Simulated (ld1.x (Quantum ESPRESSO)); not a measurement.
# Pseudopotential generation for Pr: TM, PBE

Aim: build the potential from the settings below, then test how well it stands in for the atom: other configurations, scattering, ghost states and the plane-wave cutoff that it needs.

Method: ld1.x (Quantum ESPRESSO) 7.5, PBE, scalar-relativistic.

### Step 1. Starting point

The settings as typed:

| Quantity | Value |
| --- | --- |
| element | praseodymium (Pr, Z = 59) |
| type | norm-conserving Troullier–Martins (Kleinman–Bylander form) |
| frozen core | [Kr] 4d10 5s2 |
| valence charge | 11 |
| reference configuration | 4f3 5p6 5d0 6s1 6p1 |
| partial waves | 6s (bound): rc 3.30 bohr; 5p (bound): rc 1.60 bohr; 5d (bound, empty): rc 2.50 bohr; 4f (bound): rc 0.85 bohr |
| occupied shells without a wave | 6p |
| local potential | all-electron potential smoothed inside 1.35 bohr (lloc = -2) |
| core correction | not asked for |

The nodes and maxima of the atom's own shells, from an earlier all-electron run, set the scale for the radii.

All-electron outer shells of the reference configuration (PBE, scalar-relativistic, ld1.x):

| shell | level (eV) | outermost node (bohr) | outermost maximum (bohr) |
| --- | --- | --- | --- |
| 4d | -111.63 | 0.30 | 0.64 |
| 5s | -40.21 | 0.74 | 1.35 |
| 5p | -22.64 | 0.79 | 1.53 |
| 6s | -4.10 | 1.81 | 3.80 |
| 5d | -2.91 | 0.91 | 2.22 |
| 4f | -2.38 | – | 0.69 |
| 6p | -1.78 | 2.17 | 5.07 |

### Step 2. Generation

Input file Pr.in:

```
 &input
   title='Pr', zed=59., rel=1, dft='PBE', iswitch=3,
   config='[Xe] 4f3 5d0 6s1 6p1',
   nld=4, rlderiv=3.60, eminld=-4.0, emaxld=5.0, deld=0.02
 /
 &inputp
   pseudotype=2, tm=.true., lloc=-2, rcloc=1.35,
   nlcc=.false.,
   file_pseudopw='Pr.UPF', file_wfcaegen='ae.wfc', file_wfcncgen='nc.wfc', file_beta='beta', file_chi='chi'
 /
4
6S  1  0   1.00   0.00  3.30  3.30  0.0
5P  2  1   6.00   0.00  1.60  1.60  0.0
5D  3  2   0.00   0.00  2.50  2.50  0.0
4F  4  3   3.00   0.00  0.85  0.85  0.0
 &test
   configts(1)='4f3 5p6 5d0 6s1 6p1'
 /
```

On the command line:

```
$ ld1.x < Pr.in > Pr.out
```

What the program wrote to Pr.out (without the banner and most projector matrices):

```text
     Program LD1 v.7.5
     --------------------------- All-electron run ----------------------------

     Pr
     scalar relativistic calculation

     atomic number is 59.00
     dft =PBE   lsd =0 sic =0 latt =0  beta=0.20 tr2=1.0E-14
     Exchange-correlation= PBE
                           (   1   4   3   4   0   0   0)
     mesh =1255 r(mesh) =  99.23220 a.u. xmin = -7.00 dx = 0.01250
     1 Ry =  13.60569312 eV, c = 137.03599908

     n l     nl                  e(Ry)          e(Ha)          e(eV)
     1 0     1S 1( 2.00)     -3073.6188     -1536.8094    -41818.7146
     2 0     2S 1( 2.00)      -494.5362      -247.2681     -6728.5078
     2 1     2P 1( 6.00)      -442.4839      -221.2420     -6020.3005
     3 0     3S 1( 2.00)      -106.7557       -53.3779     -1452.4854
     3 1     3P 1( 6.00)       -90.2720       -45.1360     -1228.2126
     4 0     4S 1( 2.00)       -21.2856       -10.6428      -289.6053
     4 1     4P 1( 6.00)       -15.9017        -7.9509      -216.3537
     3 2     3D 1(10.00)       -67.1409       -33.5704      -913.4981
     5 0     5S 1( 2.00)        -2.9554        -1.4777       -40.2102
     5 1     5P 1( 6.00)        -1.6643        -0.8321       -22.6434
     4 2     4D 1(10.00)        -8.2046        -4.1023      -111.6297
     4 3     4F 1( 3.00)        -0.1749        -0.0875        -2.3797
     5 2     5D 1( 0.00)        -0.2137        -0.1069        -2.9082
     6 0     6S 1( 1.00)        -0.3013        -0.1507        -4.0995
     6 1     6P 1( 1.00)        -0.1306        -0.0653        -1.7772

     final scf error:  5.6E-15 reached in  32 iterations

     Etot =  -18474.501638 Ry,   -9237.250819 Ha, -251358.399882 eV

     Ekin =   19622.424448 Ry,    9811.212224 Ha,  266976.685370 eV
     Encl =  -44817.477069 Ry,  -22408.738534 Ha, -609772.839548 eV
     Eh   =    7151.999938 Ry,    3575.999969 Ha,   97307.916376 eV
     Exc  =    -431.448955 Ry,    -215.724478 Ha,   -5870.162081 eV

     normalization and overlap integrals

     s(1S/1S) =  1.000000  <r> =   0.0241  <r2> =    0.0008  r(max) =   0.0153
     s(2S/2S) =  1.000000  <r> =   0.1031  <r2> =    0.0125  r(max) =   0.0872
     s(2P/2P) =  1.000000  <r> =   0.0905  <r2> =    0.0100  r(max) =   0.0705
     s(3S/3S) =  1.000000  <r> =   0.2723  <r2> =    0.0847  r(max) =   0.2491
     s(3P/3P) =  1.000000  <r> =   0.2704  <r2> =    0.0848  r(max) =   0.2429
     s(4S/4S) =  1.000000  <r> =   0.6225  <r2> =    0.4372  r(max) =   0.5755
     s(4P/4P) =  1.000000  <r> =   0.6594  <r2> =    0.4944  r(max) =   0.6050
     s(3D/3D) =  1.000000  <r> =   0.2475  <r2> =    0.0722  r(max) =   0.2014
     s(5S/5S) =  1.000000  <r> =   1.5073  <r2> =    2.5547  r(max) =   1.3464
     s(5P/5P) =  1.000000  <r> =   1.7629  <r2> =    3.5287  r(max) =   1.5257
     s(4D/4D) =  1.000000  <r> =   0.7273  <r2> =    0.6140  r(max) =   0.6360
     s(4F/4F) =  1.000000  <r> =   1.1908  <r2> =    2.0413  r(max) =   0.6942
     s(5D/5D) =  1.000000  <r> =   3.1574  <r2> =   12.2215  r(max) =   2.2199
     s(6S/6S) =  1.000000  <r> =   4.4213  <r2> =   22.1284  r(max) =   3.7999
     s(6P/6P) =  1.000000  <r> =   5.9403  <r2> =   40.1487  r(max) =   5.0655

     ------------------------ End of All-electron run ------------------------

     --------------------- Generating NC pseudopotential ---------------------

      Generating local potential from pseudized AE potential:
      Matching radius rcloc =   1.3500
      Enforcing V''(0)=0 (lloc=-2)

      Local pseudo, rcloc= 1.346 Estimated cut-off energy=    17.23 Ry

      Wfc   6S  rcut= 3.312  Using Troullier-Martins method

      Wfc   5P  rcut= 1.604  Using Troullier-Martins method

      Wfc   5D  rcut= 2.515  Using Troullier-Martins method

      Wfc   4F  rcut= 0.859  Using Troullier-Martins method

       Warning: n=3, l=1 expected 1 nodes, found 0
       Setting wfc to zero for this iteration
       (This warning will only be printed once per wavefunction)

     ------------------- End of pseudopotential generation -------------------

     [... the all-electron block is printed once more ...]


     Computing logarithmic derivative in   3.59208
     Message from routine run_pseudo:
     Warning: convergence not achieved
     Computing logarithmic derivative in   3.59208
     Computing the partial wave expansion
     R is outside the sphere for l=    0 j= 0.00
     R is outside the sphere for l=    1 j= 0.00
     R is outside the sphere for l=    2 j= 0.00
     R is outside the sphere for l=    3 j= 0.00

     ---------------------- Testing the pseudopotential ----------------------

     Pr
     scalar relativistic calculation

     atomic number is 59.00   valence charge is 11.00
     dft =PBE   lsd =0 sic =0 latt =0  beta=0.20 tr2=1.0E-14
     mesh =1255 r(mesh) =  99.23220 xmin = -7.00 dx = 0.01250

     n l     nl             e AE (Ry)        e PS (Ry)    De AE-PS (Ry)
     4 3     4F   1( 3.00)       -0.17491       -0.17451       -0.00040
     2 1     5P   1( 6.00)       -1.66426       -1.66427        0.00001
     3 2     5D   1( 0.00)       -0.21375       -0.21374       -0.00000
     1 0     6S   1( 1.00)       -0.30130       -0.30131        0.00000
     3 1     6P   1( 1.00)       -0.13062       -0.13062        0.00000

     eps = 7.0E-13  iter =201

     Etot =  -18474.501638 Ry,   -9237.250819 Ha, -251358.399882 eV
     Etotps =   -59.276520 Ry,     -29.638260 Ha,    -806.498139 eV

     Ekin =      81.387218 Ry,      40.693609 Ha,    1107.329513 eV
     Encl =    -148.850139 Ry,     -74.425069 Ha,   -2025.209312 eV
     Ehrt =      50.936906 Ry,      25.468453 Ha,     693.031908 eV
     Ecxc =      -8.749095 Ry,      -4.374547 Ha,    -119.037498 eV
     Epseu=     -34.001410 Ry,     -17.000705 Ha,    -462.612750 eV

     ---------------------- End of pseudopotential test ----------------------
```

It took 6.5 s on 1 thread of Neoverse-V1, shared host. This counts the later configuration tests of the new file too.

Partial waves on a coarse radial grid (AE all-electron, PS pseudo):

| r (bohr) | 5d AE | 5d PS | 5p AE | 5p PS |
| --- | --- | --- | --- | --- |
| 0.165 | 0.1592 | 0.0015 | 0.2604 | 0.0129 |
| 0.330 | -0.0671 | 0.0114 | -0.0735 | 0.0532 |
| 0.495 | -0.2411 | 0.0365 | -0.4414 | 0.1245 |
| 0.660 | -0.2140 | 0.0804 | -0.2877 | 0.2320 |
| 0.825 | -0.0786 | 0.1426 | 0.0823 | 0.3761 |
| 0.990 | 0.0832 | 0.2188 | 0.4321 | 0.5442 |
| 1.155 | 0.2320 | 0.3019 | 0.6793 | 0.7054 |
| 1.320 | 0.3541 | 0.3834 | 0.8187 | 0.8214 |
| 1.485 | 0.4469 | 0.4559 | 0.8711 | 0.8712 |
| 1.650 | 0.5128 | 0.5140 | 0.8617 | 0.8617 |
| 1.815 | 0.5559 | 0.5553 | 0.8132 | 0.8132 |
| 1.980 | 0.5807 | 0.5802 | 0.7427 | 0.7427 |
| 2.145 | 0.5913 | 0.5912 | 0.6626 | 0.6626 |
| 2.310 | 0.5914 | 0.5914 | 0.5809 | 0.5809 |
| 2.475 | 0.5838 | 0.5838 | 0.5026 | 0.5026 |
| 2.640 | 0.5709 | 0.5709 | 0.4305 | 0.4305 |
| 2.805 | 0.5542 | 0.5542 | 0.3659 | 0.3659 |
| 2.970 | 0.5351 | 0.5351 | 0.3090 | 0.3090 |
| 3.135 | 0.5145 | 0.5145 | 0.2596 | 0.2596 |
| 3.300 | 0.4933 | 0.4933 | 0.2173 | 0.2173 |
| 3.465 | 0.4719 | 0.4719 | 0.1813 | 0.1813 |
| 3.630 | 0.4508 | 0.4508 | 0.1509 | 0.1509 |
| 3.795 | 0.4301 | 0.4301 | 0.1254 | 0.1254 |
| 3.960 | 0.4098 | 0.4098 | 0.1040 | 0.1040 |
| 4.125 | 0.3901 | 0.3901 | 0.0862 | 0.0862 |
| 4.290 | 0.3709 | 0.3709 | 0.0713 | 0.0713 |

[end of part 1 of 2]
